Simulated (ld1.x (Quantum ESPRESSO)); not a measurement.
# Pseudopotential generation for selenium: ultrasoft, LDA (PW92)

Do these settings give a usable potential? It is generated, then checked for transferability, scattering, ghosts and hardness.

Method: ld1.x (Quantum ESPRESSO) 7.5, LDA (PW92), scalar-relativistic.

## 1. Starting point

The settings as typed:

| Quantity | Value |
| --- | --- |
| element | selenium (Se, Z = 34) |
| type | ultrasoft |
| frozen core | [Ar] |
| valence charge | 16 |
| reference configuration | 3d10 4s2 4p2 (charge +2) |
| partial waves | 4s (bound): rcut 1.15, rcutus 1.35 bohr; 4s channel at -0.85 Ry: rcut 1.15, rcutus 1.35 bohr; 4p (bound): rcut 1.50, rcutus 1.80 bohr; 4p channel at 2.6 Ry: rcut 1.50, rcutus 1.80 bohr; 3d (bound): rcut 0.65, rcutus 0.75 bohr; 3d channel at -4.85 Ry: rcut 0.65, rcutus 0.75 bohr; 4f channel at -0.05 Ry: rcut 1.60, rcutus 2.10 bohr |
| local potential | all-electron potential smoothed inside 0.60 bohr (lloc = -1) |
| core correction | not asked for |
| augmentation charge | PSQ, radius 0.70 bohr |

The nodes and maxima of the atom's own shells, from an earlier all-electron run, set the scale for the radii.

All-electron outer shells of the reference configuration (LDA (PW92), scalar-relativistic, ld1.x):

```json
{"shell": "3p", "level (eV)": "-175.49", "outermost node (bohr)": "0.21", "outermost maximum (bohr)": "0.50"}
{"shell": "3d", "level (eV)": "-76.11", "outermost node (bohr)": "–", "outermost maximum (bohr)": "0.45"}
{"shell": "4s", "level (eV)": "-37.91", "outermost node (bohr)": "0.70", "outermost maximum (bohr)": "1.47"}
{"shell": "4p", "level (eV)": "-25.70", "outermost node (bohr)": "0.73", "outermost maximum (bohr)": "1.69"}
{"shell": "4f", "level (eV)": "-4.02", "outermost node (bohr)": "–", "outermost maximum (bohr)": "5.68"}
```

## 2. The generation run

The input, Se.in:

```
 &input
   title='Se', zed=34., rel=1, dft='PW', iswitch=3,
   config='[Ar] 3d10 4s2 4p2 4f-2',
   nld=4, rlderiv=2.30, eminld=-8.0, emaxld=5.0, deld=0.04
 /
 &inputp
   pseudotype=3, tm=.true., lloc=-1, rcloc=0.60,
   nlcc=.false.,
   which_augfun='PSQ', rmatch_augfun=0.70,
   file_pseudopw='Se.UPF', file_wfcaegen='ae.wfc', file_wfcncgen='nc.wfc', file_beta='beta', file_chi='chi', file_wfcusgen='us.wfc'
 /
7
4S  1  0   2.00   0.00  1.15  1.35  0.0
4S  1  0   0.00  -0.85  1.15  1.35  0.0
4P  2  1   2.00   0.00  1.50  1.80  0.0
4P  2  1   0.00   2.60  1.50  1.80  0.0
3D  3  2  10.00   0.00  0.65  0.75  0.0
3D  3  2   0.00  -4.85  0.65  0.75  0.0
4F  4  3  -2.00  -0.05  1.60  2.10  0.0
 &test
   configts(1)='3d10 4s2 4p2'
 /
```

The run is started by

```console
$ ld1.x < Se.in > Se.out
```

The output, Se.out (without the banner and most projector matrices):

```text
     Program LD1 v.7.5

     !!!!!!!!!!!!!!!!!!! WARNING !!!!!!!!!!!!!!!!!!!!!!!
     Message from routine ld1_readin:
     US requires at least two energies per channel 4F
     !!!!!!!!!!!!!!!!!!!!!!!!!!!!!!!!!!!!!!!!!!!!!!!!!!!
     --------------------------- All-electron run ----------------------------

     Se
     scalar relativistic calculation

     atomic number is 34.00
     dft =PW   lsd =0 sic =0 latt =0  beta=0.20 tr2=1.0E-14
     Exchange-correlation= PW
                           (   1   4   0   0   0   0   0)
     mesh =1211 r(mesh) =  99.34906 a.u. xmin = -7.00 dx = 0.01250
     1 Ry =  13.60569312 eV, c = 137.03599908

     n l     nl                  e(Ry)          e(Ha)          e(eV)
     1 0     1S 1( 2.00)      -919.2377      -459.6188    -12506.8659
     2 0     2S 1( 2.00)      -119.6295       -59.8148     -1627.6427
     2 1     2P 1( 6.00)      -105.5360       -52.7680     -1435.8907
     3 0     3S 1( 2.00)       -17.3060        -8.6530      -235.4604
     3 1     3P 1( 6.00)       -12.8982        -6.4491      -175.4891
     3 2     3D 1(10.00)        -5.5942        -2.7971       -76.1128
     4 0     4S 1( 2.00)        -2.7863        -1.3932       -37.9096
     4 1     4P 1( 2.00)        -1.8892        -0.9446       -25.7038

     final scf error:  9.1E-15 reached in  27 iterations

     Etot =   -4851.258877 Ry,   -2425.629438 Ha,  -66004.739535 eV

     Ekin =    4948.755949 Ry,    2474.377974 Ha,   67331.254776 eV
     Encl =  -11649.711209 Ry,   -5824.855605 Ha, -158502.395687 eV
     Eh   =    2017.553993 Ry,    1008.776996 Ha,   27450.220482 eV
     Exc  =    -167.857608 Ry,     -83.928804 Ha,   -2283.819106 eV

     normalization and overlap integrals

     s(1S/1S) =  1.000000  <r> =   0.0441  <r2> =    0.0026  r(max) =   0.0287
     s(2S/2S) =  1.000000  <r> =   0.1962  <r2> =    0.0454  r(max) =   0.1651
     s(2P/2P) =  1.000000  <r> =   0.1713  <r2> =    0.0359  r(max) =   0.1318
     s(3S/3S) =  1.000000  <r> =   0.5751  <r2> =    0.3809  r(max) =   0.5021
     s(3P/3P) =  1.000000  <r> =   0.5901  <r2> =    0.4087  r(max) =   0.5021
     s(3D/3D) =  1.000000  <r> =   0.6289  <r2> =    0.4940  r(max) =   0.4487
     s(4S/4S) =  1.000000  <r> =   1.6871  <r2> =    3.2349  r(max) =   1.4713
     s(4P/4P) =  1.000000  <r> =   1.9802  <r2> =    4.4923  r(max) =   1.6882

     ------------------------ End of All-electron run ------------------------

     --------------------- Generating US pseudopotential ---------------------

      Generating local potential from pseudized AE potential:
      Matching radius rcloc =   0.6000

      Local pseudo, rcloc= 0.606 Estimated cut-off energy=    65.64 Ry
      Wfc-us  4S rcutus= 1.348  Estimated cut-off energy=    23.54 Ry
      Wfc-us  4S rcutus= 1.348  Estimated cut-off energy=    26.10 Ry
      Wfc-us  4P rcutus= 1.820  Estimated cut-off energy=    22.98 Ry
      Wfc-us  4P rcutus= 1.820  Estimated cut-off energy=    38.42 Ry
      Wfc-us  3D rcutus= 0.759  Estimated cut-off energy=   200.58 Ry
      Wfc-us  3D rcutus= 0.759  Estimated cut-off energy=   204.16 Ry
      Wfc-us  4F rcutus= 2.114  Estimated cut-off energy=    32.28 Ry

     Q pseudized with Bessel functions
     Expected ecutrho=    1007.1034 due to l1=  3   l2=  3

     ------------------- End of pseudopotential generation -------------------

     [... the all-electron block is printed once more ...]


     Computing logarithmic derivative in   2.29311
     Computing logarithmic derivative in   2.29311
     Computing the partial wave expansion
     R is outside the sphere for l=    0 j= 0.00
     R is outside the sphere for l=    0 j= 0.00
     R is outside the sphere for l=    1 j= 0.00
     R is outside the sphere for l=    1 j= 0.00
     R is outside the sphere for l=    2 j= 0.00
     R is outside the sphere for l=    2 j= 0.00
     R is outside the sphere for l=    3 j= 0.00

     ---------------------- Testing the pseudopotential ----------------------

     Se
     scalar relativistic calculation

     atomic number is 34.00   valence charge is 16.00
     dft =PW   lsd =0 sic =0 latt =0  beta=0.20 tr2=1.0E-14
     mesh =1211 r(mesh) =  99.34906 xmin = -7.00 dx = 0.01250

     n l     nl             e AE (Ry)        e PS (Ry)    De AE-PS (Ry)
     3 2     3D   1(10.00)       -5.59418       -5.59425        0.00007
     1 0     4S   1( 2.00)       -2.78630       -2.78632        0.00001
     2 1     4P   1( 2.00)       -1.88919       -1.88920        0.00000

     eps = 7.4E-15  iter =  7

     Etot =   -4851.258877 Ry,   -2425.629438 Ha,  -66004.739535 eV
     Etotps =  -266.713824 Ry,    -133.356912 Ha,   -3628.826438 eV

     Ekin =     193.848556 Ry,      96.924278 Ha,    2637.443969 eV
     Encl =    -791.969810 Ry,    -395.984905 Ha,  -10775.298199 eV
     Ehrt =     210.119091 Ry,     105.059545 Ha,    2858.815869 eV
     Ecxc =     -27.416362 Ry,     -13.708181 Ha,    -373.018607 eV
     Epseu=     148.704701 Ry,      74.352351 Ha,    2023.230530 eV

     ---------------------- End of pseudopotential test ----------------------
```

Run time: 1.8 s. Hardware: 1 thread of Neoverse-V1, shared host. This counts the later configuration tests of the new file too.

Partial waves on a coarse radial grid (AE all-electron, PS pseudo):

```
r (bohr)   3d AE   3d PS
   0.105  0.2390  0.0360
   0.210  0.7534  0.2427
   0.315  1.1121  0.6162
   0.420  1.2453  0.9795
   0.525  1.2239  1.1547
   0.630  1.1227  1.1202
   0.735  0.9900  0.9900
   0.840  0.8517  0.8517
   0.945  0.7210  0.7210
   1.050  0.6034  0.6034
   1.155  0.5009  0.5009
   1.260  0.4133  0.4133
   1.365  0.3393  0.3393
   1.470  0.2775  0.2775
   1.575  0.2263  0.2263
   1.680  0.1840  0.1840
   1.785  0.1492  0.1492
   1.890  0.1208  0.1208
   1.995  0.0976  0.0976
   2.100  0.0787  0.0787
   2.205  0.0634  0.0634
   2.310  0.0510  0.0510
   2.415  0.0410  0.0410
   2.520  0.0329  0.0329
   2.625  0.0264  0.0264
   2.730  0.0211  0.0211
```

## 3. Testing the new file in other configurations

The input, Se.test.in:

```
 &input
   title='Se', zed=34., rel=1, dft='PW', iswitch=2,
   config='[Ar] 3d10 4s2 4p2 4f-2'
 /
 &test
   file_pseudo='Se.UPF', nconf=10,
   configts(1)='3d10 4s2 4p2',
   configts(2)='3d10 4s2 4p4',
   configts(3)='3d10 4s2 4p3',
   configts(4)='3d10 4s2 4p1',
   configts(5)='3d10 4s2 4p4.3',
   configts(6)='3d10 4s1 4p4',
   configts(7)='3d9 4s2 4p4',
   configts(8)='3d10 4s2 4p0',
   configts(9)='3d10 4s2 4p2', lsdts(9)=1,
   configts(10)='3d10 4s2 4p4', lsdts(10)=1
 /
```

The run is started by

```console
$ ld1.x < Se.test.in > Se.test.out
```

Se.test.out, the pseudopotential blocks, each with the warnings that came before it:

```text
     ---------------------- Testing the pseudopotential ----------------------

     Se
     scalar relativistic calculation

     atomic number is 34.00   valence charge is 16.00
     dft =PW   lsd =0 sic =0 latt =0  beta=0.20 tr2=1.0E-14
     mesh =1211 r(mesh) =  99.34906 xmin = -7.00 dx = 0.01250

     n l     nl             e AE (Ry)        e PS (Ry)    De AE-PS (Ry)
     3 2     3D   1(10.00)       -5.59418       -5.59425        0.00007
     1 0     4S   1( 2.00)       -2.78630       -2.78632        0.00001
     2 1     4P   1( 2.00)       -1.88919       -1.88920        0.00000

     eps = 7.4E-15  iter =  7

     Etot =   -4851.258877 Ry,   -2425.629438 Ha,  -66004.739535 eV
     Etotps =  -266.713824 Ry,    -133.356912 Ha,   -3628.826438 eV

     Ekin =     193.848556 Ry,      96.924278 Ha,    2637.443969 eV
     Encl =    -791.969810 Ry,    -395.984905 Ha,  -10775.298199 eV
     Ehrt =     210.119091 Ry,     105.059545 Ha,    2858.815869 eV
     Ecxc =     -27.416362 Ry,     -13.708181 Ha,    -373.018607 eV
     Epseu=     148.704701 Ry,      74.352351 Ha,    2023.230530 eV

     ---------------------- End of pseudopotential test ----------------------

     ---------------------- Testing the pseudopotential ----------------------

     Se
     scalar relativistic calculation

     atomic number is 34.00   valence charge is 16.00
     dft =PW   lsd =0 sic =0 latt =0  beta=0.20 tr2=1.0E-14
     mesh =1211 r(mesh) =  99.34906 xmin = -7.00 dx = 0.01250

     n l     nl             e AE (Ry)        e PS (Ry)    De AE-PS (Ry)
     3 2     3D   1(10.00)       -3.92390       -3.92306       -0.00084
     1 0     4S   1( 2.00)       -1.28499       -1.28586        0.00087
     2 1     4P   1( 4.00)       -0.48916       -0.48932        0.00016

     eps = 2.0E-15  iter = 13

     Etot =   -4853.578345 Ry,   -2426.789173 Ha,  -66036.297513 eV
     Etotps =  -269.033874 Ry,    -134.516937 Ha,   -3660.392326 eV
     dEtot_ae =      -2.319469 Ry
     dEtot_ps =      -2.320050 Ry,   Delta E=       0.000581 Ry

     Ekin =     194.848084 Ry,      97.424042 Ha,    2651.043234 eV
     Encl =    -818.781932 Ry,    -409.390966 Ha,  -11140.095706 eV
     Ehrt =     234.362544 Ry,     117.181272 Ha,    3188.664855 eV
     Ecxc =     -28.688726 Ry,     -14.344363 Ha,    -390.330008 eV
     Epseu=     149.226157 Ry,      74.613079 Ha,    2030.325299 eV

     ---------------------- End of pseudopotential test ----------------------

     ---------------------- Testing the pseudopotential ----------------------

     Se
     scalar relativistic calculation

     atomic number is 34.00   valence charge is 16.00
     dft =PW   lsd =0 sic =0 latt =0  beta=0.20 tr2=1.0E-14
     mesh =1211 r(mesh) =  99.34906 xmin = -7.00 dx = 0.01250

     n l     nl             e AE (Ry)        e PS (Ry)    De AE-PS (Ry)
     3 2     3D   1(10.00)       -4.69557       -4.69470       -0.00088
     1 0     4S   1( 2.00)       -1.99031       -1.99115        0.00084
     2 1     4P   1( 3.00)       -1.14542       -1.14554        0.00012

     eps = 5.8E-15  iter = 13

     Etot =   -4852.769589 Ry,   -2426.384795 Ha,  -66025.293826 eV
     Etotps =  -268.224837 Ry,    -134.112419 Ha,   -3649.384827 eV
     dEtot_ae =      -1.510713 Ry
     dEtot_ps =      -1.511014 Ry,   Delta E=       0.000301 Ry

     Ekin =     194.455242 Ry,      97.227621 Ha,    2645.698350 eV
     Encl =    -806.379606 Ry,    -403.189803 Ha,  -10971.353460 eV
     Ehrt =     222.766444 Ry,     111.383222 Ha,    3030.891879 eV
     Ecxc =     -28.097153 Ry,     -14.048576 Ha,    -382.281235 eV
     Epseu=     149.030235 Ry,      74.515117 Ha,    2027.659638 eV

     ---------------------- End of pseudopotential test ----------------------

     ---------------------- Testing the pseudopotential ----------------------

     Se
     scalar relativistic calculation

     atomic number is 34.00   valence charge is 16.00
     dft =PW   lsd =0 sic =0 latt =0  beta=0.20 tr2=1.0E-14
     mesh =1211 r(mesh) =  99.34906 xmin = -7.00 dx = 0.01250

     n l     nl             e AE (Ry)        e PS (Ry)    De AE-PS (Ry)
     3 2     3D   1(10.00)       -6.59766       -6.60085        0.00319
     1 0     4S   1( 2.00)       -3.65172       -3.65000       -0.00172
     2 1     4P   1( 1.00)       -2.70093       -2.70085       -0.00008

     eps = 7.7E-15  iter = 13

     Etot =   -4848.969198 Ry,   -2424.484599 Ha,  -65973.586869 eV
     Etotps =  -264.423795 Ry,    -132.211898 Ha,   -3597.669010 eV
     dEtot_ae =       2.289679 Ry
     dEtot_ps =       2.290029 Ry,   Delta E=      -0.000350 Ry

     Ekin =     193.036858 Ry,      96.518429 Ha,    2626.400247 eV
     Encl =    -775.853610 Ry,    -387.926805 Ha,  -10556.026128 eV
     Ehrt =     196.886804 Ry,      98.443402 Ha,    2678.781436 eV
     Ecxc =     -26.679254 Ry,     -13.339627 Ha,    -362.989749 eV
     Epseu=     148.185408 Ry,      74.092704 Ha,    2016.165183 eV

     ---------------------- End of pseudopotential test ----------------------

     ---------------------- Testing the pseudopotential ----------------------

     Se
     scalar relativistic calculation

     atomic number is 34.00   valence charge is 16.00
     dft =PW   lsd =0 sic =0 latt =0  beta=0.20 tr2=1.0E-14
     mesh =1211 r(mesh) =  99.34906 xmin = -7.00 dx = 0.01250

     n l     nl             e AE (Ry)        e PS (Ry)    De AE-PS (Ry)
     3 2     3D   1(10.00)       -3.72285       -3.72206       -0.00080
     1 0     4S   1( 2.00)       -1.09649       -1.09726        0.00077
     2 1     4P   1( 4.30)       -0.31412       -0.31425        0.00013

     eps = 3.6E-15  iter = 14

     Etot =   -4853.698519 Ry,   -2426.849260 Ha,  -66037.932564 eV
     Etotps =  -269.154113 Ry,    -134.577057 Ha,   -3662.028267 eV
     dEtot_ae =      -2.439643 Ry
     dEtot_ps =      -2.440289 Ry,   Delta E=       0.000647 Ry

     Ekin =     194.921463 Ry,      97.460731 Ha,    2652.041608 eV
     Encl =    -822.017334 Ry,    -411.008667 Ha,  -11184.115582 eV
     Ehrt =     237.522512 Ry,     118.761256 Ha,    3231.658412 eV
     Ecxc =     -28.841308 Ry,     -14.420654 Ha,    -392.405988 eV
     Epseu=     149.260553 Ry,      74.630277 Ha,    2030.793282 eV

     ---------------------- End of pseudopotential test ----------------------

     BEWARE! Errors in PS-KS equations
     Warning: n=1, l=0 expected 0 nodes, found 1
     Warning: n=2, l=1 expected 0 nodes, found 2
     ---------------------- Testing the pseudopotential ----------------------

     Se
     scalar relativistic calculation

     atomic number is 34.00   valence charge is 16.00
     dft =PW   lsd =0 sic =0 latt =0  beta=0.20 tr2=1.0E-14
     mesh =1211 r(mesh) =  99.34906 xmin = -7.00 dx = 0.01250

     n l     nl             e AE (Ry)        e PS (Ry)    De AE-PS (Ry)
     3 2     3D   1(10.00)       -4.81208       -5.84514        1.03306  !
     1 0     4S   1( 1.00)       -2.05349       -2.05349        0.00000
     2 1     4P   1( 4.00)       -1.19504       -1.99309        0.79805  !

     eps = 4.5E-15  iter = 30

     Etot =   -4851.917898 Ry,   -2425.958949 Ha,  -66013.705982 eV
     Etotps =  -266.930735 Ry,    -133.465368 Ha,   -3631.777667 eV
     dEtot_ae =      -0.659022 Ry
     dEtot_ps =      -0.216911 Ry,   Delta E=      -0.442110 Ry

     Ekin =     194.219573 Ry,      97.109787 Ha,    2642.491913 eV
     Encl =    -784.152278 Ry,    -392.076139 Ha,  -10668.935251 eV
     Ehrt =     207.051309 Ry,     103.525654 Ha,    2817.076566 eV
     Ecxc =     -27.103052 Ry,     -13.551526 Ha,    -368.755807 eV
     Epseu=     143.053713 Ry,      71.526856 Ha,    1946.344913 eV

     ---------------------- End of pseudopotential test ----------------------
```


The tests as a table, with energies relative to 3d10 4s2 4p2.

| valence configuration | charge | ΔE all-electron (eV) | error AE − PS (meV) |
| --- | --- | --- | --- |
| 3d10 4s2 4p4 | 0 | -31.558 | +7.9 |
| 3d10 4s2 4p3 | +1 | -20.554 | +4.1 |
| 3d10 4s2 4p1 | +3 | 31.153 | -4.8 |
| 3d10 4s2 4p4.3 | -0.3 | -33.193 | +8.8 |

## 4. Does it scatter like the atom?

Taken from the files of the generation run. The phase is arctan(r·u′/u) with u = r·R, unwrapped, with energies in Ry. A pole is an energy at which the radial function vanishes at the test radius. The pseudo phase is shifted by a multiple of π to meet the all-electron one at the reference energy. Levels narrower than the energy grid can be missing from the poles. Left out: f, where the overlap operator is not positive , so their phases aren't trusted. The last column is the largest difference on the grid between −1 and +1 Ry.

| channel | radius (bohr) | reference (Ry) | poles AE | poles PS | window around the reference with phases within 0.05 rad (Ry) | largest difference near zero (rad) |
| --- | --- | --- | --- | --- | --- | --- |
| s | 2.29 | -2.79 | -1.79 | -1.79 | the whole range | 0.000 |
| p | 2.29 | -1.89 | -0.40 | -0.40 | the whole range | 0.000 |
| d | 2.29 | -5.59 | -5.57, 2.02 | -5.57, 2.00 | the whole range | 0.006 |

Phases (rad) along the scan:

| E (Ry) | d AE | d PS | p AE | p PS |
| --- | --- | --- | --- | --- |
| -8.00 | 1.401 | 1.401 | 1.387 | 1.387 |
| -7.52 | 1.394 | 1.394 | 1.378 | 1.378 |
| -7.04 | 1.386 | 1.386 | 1.368 | 1.368 |
| -6.56 | 1.376 | 1.376 | 1.356 | 1.356 |
| -6.08 | 1.361 | 1.361 | 1.342 | 1.342 |
| -5.60 | -1.042 | -1.048 | 1.324 | 1.324 |
| -5.12 | -1.783 | -1.783 | 1.302 | 1.302 |
| -4.64 | -1.803 | -1.803 | 1.272 | 1.271 |
| -4.16 | -1.824 | -1.824 | 1.228 | 1.228 |
| -3.68 | -1.848 | -1.849 | 1.161 | 1.161 |
| -3.20 | -1.880 | -1.880 | 1.038 | 1.038 |
| -2.72 | -1.924 | -1.924 | 0.751 | 0.751 |
| -2.24 | -1.988 | -1.988 | -0.105 | -0.105 |
| -1.76 | -2.094 | -2.094 | -1.039 | -1.039 |
| -1.28 | -2.299 | -2.300 | -1.363 | -1.363 |
| -0.80 | -2.782 | -2.786 | -1.501 | -1.501 |
| -0.32 | -3.667 | -3.673 | -1.581 | -1.581 |
| 0.16 | -4.229 | -4.232 | -1.639 | -1.639 |
| 0.64 | -4.465 | -4.468 | -1.689 | -1.689 |
| 1.12 | -4.587 | -4.589 | -1.738 | -1.738 |
| 1.60 | -4.663 | -4.665 | -1.794 | -1.794 |
| 2.08 | -4.719 | -4.721 | -1.866 | -1.866 |
| 2.56 | -4.765 | -4.767 | -1.974 | -1.974 |
| 3.04 | -4.808 | -4.810 | -2.167 | -2.167 |
| 3.52 | -4.853 | -4.856 | -2.583 | -2.583 |
| 4.00 | -4.905 | -4.910 | -3.383 | -3.386 |
| 4.48 | -4.976 | -4.983 | -4.009 | -4.012 |
| 4.96 | -5.086 | -5.099 | -4.288 | -4.291 |

## 5. Plane-wave convergence, by spherical Bessel functions

A separate test, outside the generator: the pseudo-atom's Hamiltonian at the reference potential is diagonalised in spherical Bessel functions j_l(qr) that vanish at 20 bohr, with q² up to the cutoff.

No cutoffs are read. The overlap operator is not positive in f (lowest eigenvalue -0.190), so the test is not defined there. Ghost test: ghost states, bound below the all-electron valence or empty levels of the same l: s at -476.0 eV, p at -197.3 eV (f not tested).

## 6. What came out

```
                                                quantity                                            value
                                                 cutoffs                                   not determined
                                            bound ghosts                 s at -475.99 eV, p at -197.26 eV
                            largest test error (AE − PS)  +8.8 meV, for 3d10 4s2 4p4.3 (5 tests unsolved)
largest phase difference near zero energy, channels read                                        0.006 rad
         lowest eigenvalue of the overlap (Bessel basis)                                       -0.190 (f)
               density cutoff estimated by the generator                                          1007 Ry
```

What this shows: A bound ghost (s, p) makes it unfit for use: electrons can fall into a state that the atom doesn't have. The overlap operator is not positive definite in f, so a plane-wave run would break down once the basis is large enough. By total energies transferability is good where solved: the largest error is 8.8 meV on 33.2 eV, for 3d10 4s2 4p4.3. Atomic tests can pass in spite of a ghost, since they solve only for the levels asked. The test run broke off, so later configurations gave nothing; the verdict rests on few tests. No cutoffs are read. Near zero energy the phases of the channels with partial waves that could be evaluated agree within 0.006 rad. These are tests on the free atom; a crystal test is still owed.
